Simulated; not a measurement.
# ZrVF4: one candidate of a structure search, part 3 of 3

Where does this trial cell of ZrVF4 go when cell and atoms are let free?

DFT PBE, scalar-relativistic, plane waves, PAW. Earlier steps stand in the parts before.

## (5) Relaxation repeated from the relaxed cell

File input.yaml:

```yaml
crystal:
  lattice:
    - [3.7354167135, -3.8679085932, 0.0]
    - [3.7354167135, 3.8679085932, 0.0]
    - [0.0, 0.0, 2.913271638]
  atoms:
    - { symbol: Zr, position: [0.0, 0.0, 0.0], spin: 0.13 }
    - { symbol: V, position: [0.5, 0.5, 0.5], spin: 2.49 }
    - { symbol: F, position: [0.7015501401, 0.7015501401, 0.0] }
    - { symbol: F, position: [0.2984498599, 0.2984498599, 0.0] }
    - { symbol: F, position: [0.2289465151, 0.7710534849, 0.5] }
    - { symbol: F, position: [0.7710534849, 0.2289465151, 0.5] }
basis:
  ecutwfc: 420
kpoints:
  mp_grid: { grid: [8, 8, 12] }
hamiltonian:
  xc: pbe
scf:
  occupations: { method: gaussian, width: 0.1 }
output:
  forces: true
  stress: true
  eigenvalues: true
  populations: true
magnetization:
  spin_polarized: true
relax:
  adjacent_minimum: "off"
  f_tol: 0.01
  max_steps: 80
  cell: { stress_tol: 0.05 }
```

The run is started by

```sh
$ dft run input.yaml --threads 1 --pin off --max-ram 2560MiB --backend cpu --events-out ev --progress --plain --runs-dir out
```

The log of the run:

```text
Warning: RAYON_NUM_THREADS=1 ignored (pool sized by the plan → 1); use --threads N
Engine: dft, x86_64-unknown-linux-gnu
Pseudopotentials: kind: paw
Pseudopotential: Zr, paw, valence charge 12, recommended cutoff 420 eV (normal), Zr.paw
Pseudopotential: V, paw, valence charge 13, recommended cutoff 420 eV (normal), V.paw
Pseudopotential: F, paw, valence charge 7, recommended cutoff 420 eV (normal), F.paw
Functional definition: PBE
  parameter kappa = 0.804
  parameter beta = 0.06672455060314922
  exchange = pbe_x(kappa = kappa, mu = beta*pi^2/3)
  correlation = pbe_c(beta = beta)
Crystal: 6 atoms, lattice volume = 84.183 Å³
Basis set: ecut = 420 eV, 1641 PW (Γ), exchange–correlation on 72×72×40 points (8 copies of the dense FFT grid, shifted against one another)
Bands: 34, of which v1, the nominal top of the filled ones, is band 27 counted from 1 (26 counted from 0)
Symmetry: 8 space group operations
Space group: Cmmm (ITA 65), of the structure as read, at distance tolerance 4.4e-5 Å
Magnetic group: BNS 65.481 (UNI 579), of the structure as read, at distance tolerance 4.4e-5 Å
k-points: 147 of 768
Non-local potential: Zr, projectors of the file, l = 0: 3, l = 1: 2, l = 2: 2, l = 3: 2
Non-local potential: V, projectors of the file, l = 0: 3, l = 1: 2, l = 2: 3, l = 3: 1
Non-local potential: F, projectors of the file, l = 0: 2, l = 1: 2, l = 2: 1
PAW form: soft (Blöchl's): semilocal exchange-correlation on the pseudo side does not see the compensation charge
PAW one-centre angular grid: Zr, 590 points (default); XC on 64 Gauss nodes
PAW one-centre angular grid: V, 590 points (default); XC on 64 Gauss nodes
PAW one-centre angular grid: F, 110 points (default); XC on 64 Gauss nodes
Initial density: superposition of atomic densities (chi_scale 0.1, normalization cell, long waves kept (reshape's long-wave potential 0.08 eV rms))
Starting moments: Σ|m| = 2.62 μB on 2 of 6 sites
Initial wavefunctions: pseudopotential atomic-orbital guess
Functional: x = pbe(κ = 0.804, μ = 0.2195149727645171), c = pbe(β = 0.06672455060314922)
SCF iter   1: F=—  HF=-10340.291892 eV  |F-HF|=—  |Δ(HF+E_count)|=         —  Δρ=1.25e-1 (↑1.25e-1 ↓9.37e-2)  dr2=3.93e1  dr2_m=7.40e-1  M=2.947 μB ∫|m|=3.028 μB  β_m=0.30  ethr=3.10e-3  ⟨swp⟩=5.6  Hψ=36564  notcnv=0
Mixer restart at iter 1: flushing history
preconditioner: auto → Kerker (q_TF=auto, 2.526 Å⁻¹)  [metal: Δε(μ)=0.015 eV  Ē_g=9.866 eV  σ=0.100 eV  W_gap=0.08  n_scr=22 (ndim 8)  ℏωp=24.6 eV  f_vac=0.048  D(μ)=2.06/eV (n_scr^D=8)]
spin=Collinear: Kerker preconditioning applied to the charge; magnetization (m = ρ↑ − ρ↓) channel mixes plain (no charge-response kernel on spin).
SCF iter   2: F=—  HF=-10336.414040 eV  |F-HF|=—  |Δ(HF+E_count)|=    3.88e0  Δρ=5.81e-2 (↑5.81e-2 ↓3.72e-2)  dr2=1.06e1  dr2_m=2.98e-1  M=2.998 μB ∫|m|=3.051 μB  β_m=0.41  ethr=3.10e-3  ⟨swp⟩=3.0  Hψ=23351  notcnv=0  defer=507
SCF iter   3: F=—  HF=-10334.780959 eV  |F-HF|=—  |Δ(HF+E_count)|=    1.63e0  Δρ=2.41e-2 (↑2.41e-2 ↓1.86e-2)  dr2=2.96e0  dr2_m=3.79e-2  M=3.016 μB ∫|m|=3.060 μB  β_m=0.68  ethr=3.10e-3  ⟨swp⟩=3.0  Hψ=23256  notcnv=0  defer=453
SCF iter   4: F=—  HF=-10333.730230 eV  |F-HF|=—  |Δ(HF+E_count)|=    1.05e0  Δρ=1.01e-2 (↑1.01e-2 ↓7.07e-3)  dr2=3.20e-1  dr2_m=5.85e-3  M=3.090 μB ∫|m|=3.125 μB  β_m=0.84  ethr=3.10e-3  ⟨swp⟩=3.0  Hψ=21790  notcnv=0  defer=489
SCF iter   5: F=—  HF=-10333.751060 eV  |F-HF|=—  |Δ(HF+E_count)|=   2.08e-2  Δρ=4.13e-3 (↑4.13e-3 ↓2.79e-3)  dr2=5.46e-2  dr2_m=2.16e-3  M=3.169 μB ∫|m|=3.200 μB  β_m=0.92  ethr=6.03e-4  ⟨swp⟩=2.8  Hψ=18202  notcnv=0  defer=426
SCF iter   6: F=—  HF=-10333.765109 eV  |F-HF|=—  |Δ(HF+E_count)|=         —  Δρ=2.70e-3 (↑2.70e-3 ↓2.51e-3)  dr2=1.60e-2  dr2_m=1.35e-3  M=3.233 μB ∫|m|=3.263 μB  β_m=0.92  ethr=1.03e-4  ⟨swp⟩=2.2  Hψ=19054  notcnv=0  defer=426
Mixer restart at iter 6: flushing history
SCF iter   7: F=—  HF=-10333.770403 eV  |F-HF|=—  |Δ(HF+E_count)|=   5.29e-3  Δρ=1.64e-3 (↑1.64e-3 ↓1.61e-3)  dr2=8.81e-3  dr2_m=3.11e-4  M=3.261 μB ∫|m|=3.292 μB  β_m=0.89  ethr=3.03e-5  ⟨swp⟩=2.0  Hψ=19041  notcnv=0  defer=419
SCF iter   8: F=—  HF=-10333.771370 eV  |F-HF|=—  |Δ(HF+E_count)|=   9.67e-4  Δρ=1.02e-3 (↑1.02e-3 ↓8.81e-4)  dr2=3.35e-3  dr2_m=1.39e-4  M=3.270 μB ∫|m|=3.300 μB  β_m=0.95  ethr=1.66e-5  ⟨swp⟩=2.0  Hψ=15368  notcnv=0  defer=414
SCF iter   9: F=—  HF=-10333.773587 eV  |F-HF|=—  |Δ(HF+E_count)|=   2.22e-3  Δρ=5.74e-4 (↑5.74e-4 ↓2.72e-4)  dr2=8.68e-4  dr2_m=3.33e-5  M=3.283 μB ∫|m|=3.313 μB  β_m=0.95  ethr=6.33e-6  ⟨swp⟩=2.6  Hψ=15702  notcnv=0  defer=298
SCF iter  10: F=—  HF=-10333.773856 eV  |F-HF|=—  |Δ(HF+E_count)|=   2.69e-4  Δρ=3.91e-4 (↑3.91e-4 ↓2.33e-4)  dr2=2.20e-4  dr2_m=2.07e-5  M=3.286 μB ∫|m|=3.316 μB  β_m=0.82  ethr=1.64e-6  ⟨swp⟩=2.0  Hψ=18394  notcnv=0  defer=279
SCF iter  11: F=—  HF=-10333.773909 eV  |F-HF|=—  |Δ(HF+E_count)|=   5.35e-5  Δρ=1.88e-4 (↑1.88e-4 ↓8.90e-5)  dr2=6.05e-5  dr2_m=5.93e-6  M=3.285 μB ∫|m|=3.315 μB  β_m=0.91  ethr=4.15e-7  ⟨swp⟩=2.0  Hψ=15374  notcnv=0  defer=276
SCF iter  12: F=—  HF=-10333.773957 eV  |F-HF|=—  |Δ(HF+E_count)|=   4.83e-5  Δρ=5.40e-5 (↑4.87e-5 ↓5.40e-5)  dr2=1.18e-6  dr2_m=1.84e-6  M=3.284 μB ∫|m|=3.315 μB  β_m=0.95  ethr=1.14e-7  ⟨swp⟩=2.0  Hψ=17130  notcnv=0  defer=276
SCF iter  13: F=—  HF=-10333.773959 eV  |F-HF|=—  |Δ(HF+E_count)|=   1.81e-6  Δρ=1.46e-5 (↑1.46e-5 ↓1.09e-5)  dr2=1.01e-7  dr2_m=9.48e-8  M=3.283 μB ∫|m|=3.313 μB  β_m=0.91  ethr=2.23e-9  ⟨swp⟩=2.3  Hψ=17693  notcnv=0  defer=276
SCF iter  14: F=—  HF=-10333.773959 eV  |F-HF|=—  |Δ(HF+E_count)|=   4.96e-8  Δρ=3.58e-6 (↑3.58e-6 ↓2.00e-6)  dr2=2.00e-8  dr2_m=2.23e-9  M=3.283 μB ∫|m|=3.313 μB  β_m=0.95  ethr=1.90e-10  ⟨swp⟩=2.0  Hψ=17466  notcnv=0  defer=276
SCF iter  15: F=-10333.773959 eV  HF=-10333.773959 eV  |F-HF|=5.27e-9  |Δ(HF+E_count)|=   2.50e-9  Δρ=2.11e-6 (↑2.11e-6 ↓2.03e-6)  dr2=8.19e-9  dr2_m=5.29e-11  M=3.283 μB ∫|m|=3.313 μB  ethr=3.78e-11  ⟨swp⟩=6.0  Hψ=35246  notcnv=0
SCF 1 converged in 15 iterations: F = -10333.773959 eV  dr2 = 8.19e-9
relax step   1: F+E_penalty+E_count = -10333.77395933 eV  Δ(F+E_penalty+E_count) = +0.000e0 eV  max|allowed force component| = 7.014e-3 eV/Å  Δτ_max = 0.0000 Å  P = +0.001 GPa  Ω = 84.183 Å³  (15 SCF iters, dr2 threshold 1.00e-7 eV, accepted)
Initial density: handed on by an earlier stage of this run
Starting moments: Σ|m| = 2.62 μB on 2 of 6 sites; this step starts from the density that it was given
Initial wavefunctions: pseudopotential atomic-orbital guess (no wavefunctions were taken with the density)
iter 1 solved again at ethr=1.41e-7 eV; its pass at ethr=3.10e-3 eV (dr2=7.45e-5 eV) is discarded
SCF iter   1: F=—  HF=-10333.773960 eV  |F-HF|=—  |Δ(HF+E_count)|=         —  Δρ=2.09e-6 (↑2.08e-6 ↓2.09e-6)  dr2=8.42e-9  dr2_m=4.38e-11  M=3.283 μB ∫|m|=3.313 μB  β_m=0.65  ethr=1.41e-7  ⟨swp⟩=3.0  Hψ=60794  notcnv=0
eigensolver tolerance schedule: the retry pair's looser diagonalisation over-reported the residual by 8846.43 of it (diagonalisation noise at 0.67 of the residual, at the tolerance the schedule requests for it); recorded, not acted on — ethr = c·dr2/N_el stays at c = 1.0e-1
preconditioner: auto → Kerker (q_TF=auto, 2.213 Å⁻¹)  [metal: Δε(μ)=0.013 eV  Ē_g=8.889 eV  σ=0.100 eV  W_gap=0.07  n_scr=10 (ndim 8)  ℏωp=21.8 eV  f_vac=0.138  D(μ)=1.14/eV (n_scr^D=4)]
spin=Collinear: Kerker preconditioning applied to the charge; magnetization (m = ρ↑ − ρ↓) channel mixes plain (no charge-response kernel on spin).
SCF iter   2: F=—  HF=-10333.773959 eV  |F-HF|=—  |Δ(HF+E_count)|=   1.01e-6  Δρ=8.90e-7 (↑8.72e-7 ↓8.90e-7)  dr2=2.47e-9  dr2_m=2.28e-11  M=3.283 μB ∫|m|=3.313 μB  β_m=0.41  ethr=1.59e-11  ⟨swp⟩=3.2  Hψ=24501  notcnv=0
SCF iter   3: F=—  HF=-10333.773959 eV  |F-HF|=—  |Δ(HF+E_count)|=  3.86e-10  Δρ=3.68e-7 (↑3.68e-7 ↓3.44e-7)  dr2=8.03e-10  dr2_m=9.59e-12  M=3.283 μB ∫|m|=3.313 μB  β_m=0.71  ethr=4.65e-12  ⟨swp⟩=2.0  Hψ=13137  notcnv=0
SCF iter   4: F=—  HF=-10333.773959 eV  |F-HF|=—  |Δ(HF+E_count)|=  6.91e-11  Δρ=2.17e-7 (↑2.17e-7 ↓1.72e-7)  dr2=1.08e-10  dr2_m=2.76e-12  M=3.283 μB ∫|m|=3.313 μB  β_m=0.71  ethr=1.51e-12  ⟨swp⟩=2.0  Hψ=16383  notcnv=0
SCF iter   5: F=-10333.773959 eV  HF=-10333.773959 eV  |F-HF|=5.46e-12  |Δ(HF+E_count)|=  5.46e-12  Δρ=1.02e-7 (↑1.02e-7 ↓8.03e-8)  dr2=2.84e-11  dr2_m=7.75e-13  M=3.283 μB ∫|m|=3.313 μB  ethr=1.00e-12  ⟨swp⟩=2.3  Hψ=29181  notcnv=0
SCF 2 converged in 5 iterations: F = -10333.773959 eV  dr2 = 2.84e-11
relax step   2: F+E_penalty+E_count = -10333.77395933 eV  Δ(F+E_penalty+E_count) = -3.718e-9 eV  max|allowed force component| = 7.008e-3 eV/Å  Δτ_max = 0.0000 Å  P = +0.001 GPa  Ω = 84.183 Å³  stress off target by 4.25e-2 GPa  SCF on the basis re-selected at this cell (its energy is not comparable with the rows above)  (5 SCF iters)
basis re-selected at this cell: Δ(F+E_penalty+E_count) = -3.718e-9 eV, ΔP = -0.000 GPa vs the last step (what re-selecting the basis moved, of the pressure what is left beyond the Pulay correction that the steps carried, after the strain that the cell walked since its last selection, with what the two solves' SCF thresholds leave and, on support functions, any second-order correction that the steps lacked; it is no measure of the basis error at this ecutwfc). This SCF's stress stands 4.25e-2 GPa from its target on what of the cell is left free (relax.cell.stress_tol is 5.00e-2 GPa) and its largest allowed force component is 7.01e-3 eV/Å (relax.f_tol is 1.00e-2 eV/Å): within both
SCF converged after 5 iterations
Magnetization: 3.2832 μB (28.1416 up, 24.8584 down)
Absolute magnetization: 3.3148 μB (∫|ρ↑−ρ↓|, with the PAW one-centre terms)
Spin contamination: 0.0106 ħ² per cell (⟨S²⟩ above its minimum at these occupations)
Per-site moments (μB) at R_I (Å): [(0.10622473349210597, 0.9197385407200597), (2.2627499230837937, 0.8641912917282398), (0.022439417293764953, 0.8641912917282398), (0.022439417293764665, 0.8641912917282398), (0.013229485424023538, 0.8649383353557513), (0.013229485424023786, 0.8649383353557513)]
Free energy (F): -10333.773959 eV
Harris-Foulkes:  -10333.773959 eV  (|F-HF|=5.46e-12)
Internal energy: -10333.768237 eV  (E = F + TS)
E sigma→0 (E₀):  -10333.771098 eV
Entropy (-TS):   -0.005722 eV (-0.954 meV/atom)
Fermi energy:    10.527696 eV
--- Per-component energies (eV) ---
  E_band       = -508.156432
  E_kinetic    = 1494.928334
  E_local      = -4645.854800  (includes V_loc(G=0)·N_el)
  E_nonlocal   = 337.814053
  E_hartree    = 1808.518992
  E_xc         = -608.559510
  E_vxc        = -761.618725  (∫ρ·V_xc dr)
  E_paw        = -4874.827347  (= ΣΔE_a)
  E_vpaw       = -550.471621  (= ΣTr[D̂ρ^β])
  E_aug_tail   = 0.008441  (compensation charges beyond the density's cutoff)
  E_ewald      = -3845.796401
  E_smearing   = -0.005722  (= −TS)
  E_closure    = -0.000000  (closes the sum)
  Σ components = -10333.773959   (vs F -10333.773959, Δ=0.00e0)
--- Forces (eV/Å), atoms counted from 1 ---
  atom   1  Zr    -0.00000000     0.00000000     0.00000000
  atom   2  V      0.00000000     0.00000000     0.00000000
  atom   3  F      0.00700790     0.00000000     0.00000000
  atom   4  F     -0.00700790     0.00000000     0.00000000
  atom   5  F      0.00000000     0.00277285     0.00000000
  atom   6  F      0.00000000    -0.00277285     0.00000000
  max |Σ_I F_I| component: 1.73e-18 eV/Å
--- Stress (GPa, compression-positive) ---
       -0.026419       0.000000       0.000000
        0.000000      -0.013895       0.000000
        0.000000       0.000000       0.042454
  P = ⅓ Tr σ = 0.0007 GPa (0.007 kbar)
--- Band table (eV; the first three rows and the last of 294) ---
  k-point 0 ↑: bands = ["-55.6172", "-40.3784", "-29.5948", "-29.5398", "-29.4650", "-19.1758", "-18.9350", "-17.4881", "-16.7882", "-16.3315", "-16.0465", "-15.6408", "0.0255", "0.9157", "1.0069", "1.5555", "1.7923", "2.0127", "2.4723", "2.5573", "2.7512", "2.8217", "3.0198", "3.1995", "7.8321", "8.0922", "9.1302", "9.4208", "10.2365", "10.8024", "11.0265", "11.1096", "12.9023", "13.2846"]
  k-point 1 ↑: bands = ["-55.6155", "-40.3693", "-29.5907", "-29.5382", "-29.4836", "-19.1421", "-18.9263", "-17.6343", "-16.7545", "-16.2623", "-16.0493", "-15.6696", "0.0855", "0.9661", "1.0601", "1.4900", "1.6688", "2.0719", "2.4209", "2.4787", "2.7170", "2.8161", "2.8683", "3.1890", "7.9675", "8.3428", "9.1224", "9.3507", "10.4473", "10.8681", "10.9917", "11.0166", "12.5026", "13.3038"]
  k-point 2 ↑: bands = ["-55.6110", "-40.3443", "-29.5796", "-29.5341", "-29.5338", "-19.0465", "-18.9025", "-17.9667", "-16.6818", "-16.1166", "-16.0572", "-15.7523", "0.2455", "1.0949", "1.2149", "1.3403", "1.4686", "2.0711", "2.0968", "2.4726", "2.4894", "2.6156", "2.7928", "3.1508", "8.3091", "9.1003", "9.1020", "9.1791", "10.6678", "10.9649", "10.9887", "11.0812", "11.9300", "13.1818"]
  k-point 146 ↓: bands = ["-52.9317", "-40.1338", "-27.0954", "-26.9494", "-26.8894", "-18.8476", "-18.7112", "-18.4567", "-16.3534", "-16.1576", "-16.0486", "-15.7028", "0.8381", "0.9120", "1.0906", "1.3348", "1.3479", "1.4565", "1.5579", "1.8350", "2.5998", "2.8500", "2.8749", "2.9219", "9.6530", "11.0417", "11.4617", "11.9309", "12.4436", "12.6551", "12.8043", "13.1231", "13.1288", "14.2416"]
--- Relaxed structure (1 steps of the walk, 1 accepted, 1 SCFs on fresh bases) ---
  F+E_penalty+E_count = -10333.77395933 eV   max|allowed force component| = 7.008e-3 eV/Å   (the final SCF, on the basis selected at the relaxed cell)
  cell:  # Å, volume = 84.1834 Å³
    - [3.7354167135, -3.8679085932, 0.0]
    - [3.7354167135, 3.8679085932, 0.0]
    - [0.0, 0.0, 2.913271638]
  atoms:
    - { symbol: Zr, position: [0.0, 0.0, 0.0] }
    - { symbol: V, position: [0.5, 0.5, 0.49999999999999994] }
    - { symbol: F, position: [0.7015501401, 0.7015501401, 0.0] }
    - { symbol: F, position: [0.2984498599, 0.2984498599, 0.0] }
    - { symbol: F, position: [0.22894651509999997, 0.7710534849, 0.49999999999999994] }
    - { symbol: F, position: [0.7710534849, 0.22894651509999997, 0.49999999999999994] }
--- Löwdin populations: 6 sites ---
  site symbol       q [e]    m [muB]
     0     Zr     10.9795     0.2495
     1      V     11.9022     2.9706
     2      F      7.4995     0.0136
     3      F      7.4995     0.0136
     4      F      7.4913     0.0083
     5      F      7.4913     0.0083
  spilling = 0.002580 (of n_electrons = 53.000000)
```

Run time: 4.4 min. Hardware: 1 thread of Intel Xeon at 2.50GHz (Skylake/Cascade Lake), shared host; peak memory 0.86 GiB.

Relaxation path:

| step | E - E(step 1) (eV/cell) | largest force component (eV/Å) | pressure (GPa) | volume (Å³) |
| --- | --- | --- | --- | --- |
| 1 | 0.0000 | 0.0070 | 0.00 | 84.18 |
| 2 | 0.0000 | 0.0070 | 0.00 | 84.18 |

Step 1 is the start. Step 2 repeats the geometry before it on a plane-wave basis chosen anew for that cell, so its energy need not be comparable with the rows above.

Lengths and angles in the start's conventional setting:

|  | before | after | change |
| --- | --- | --- | --- |
| a (Å) | 7.471 | 7.471 | 0.0 % |
| b (Å) | 7.736 | 7.736 | 0.0 % |
| c (Å) | 2.913 | 2.913 | 0.0 % |
| volume (Å³/atom) | 14.03 | 14.03 | 0.0 % |
| shortest distance (Å) | 2.095 | 2.095 | 0.0 % |
| space group (0.01 Å) | Cmmm | Cmmm | same |

The run keeps the 8 symmetry operations of the start, so it could not have lowered the symmetry.

By site:

```tsv
atom	moment in the atom's sphere (μB)	Löwdin electrons
Zr1	0.11	10.98
V2	2.26	11.90
F3	0.02	7.50
F4	0.02	7.50
F5	0.01	7.49
F6	0.01	7.49
```

## (6) Results

This closing draws on all 3 parts. Changes of volume or cell count from the first structure of part 1.

| quantity | value |
| --- | --- |
| symmetry at the end (tolerance 0.05 Å) | space group Cmmm (No. 65) |
| conventional cell | a = 7.471 Å, b = 7.736 Å, c = 2.913 Å, α = 90.00°, β = 90.00°, γ = 90.00° |
| volume | 14.03 Å³/atom |
| energy over the elements (uncorrected; H, N, O, F and Cl as molecules) | -2.52 eV/atom |
| gap on the mesh | none (metal) |
| total moment | 3.28 μB/cell |

**Reading.** The space group Cmmm (No. 65) is kept, and the volume per atom grows by 18.8 % from the first guess. It lies below the elements, which doesn't yet make it stable: competing phases were not computed in this session. No finished test with a distortion of lower symmetry is shown, so the end may be a saddle point. Other magnetic orders were not searched.
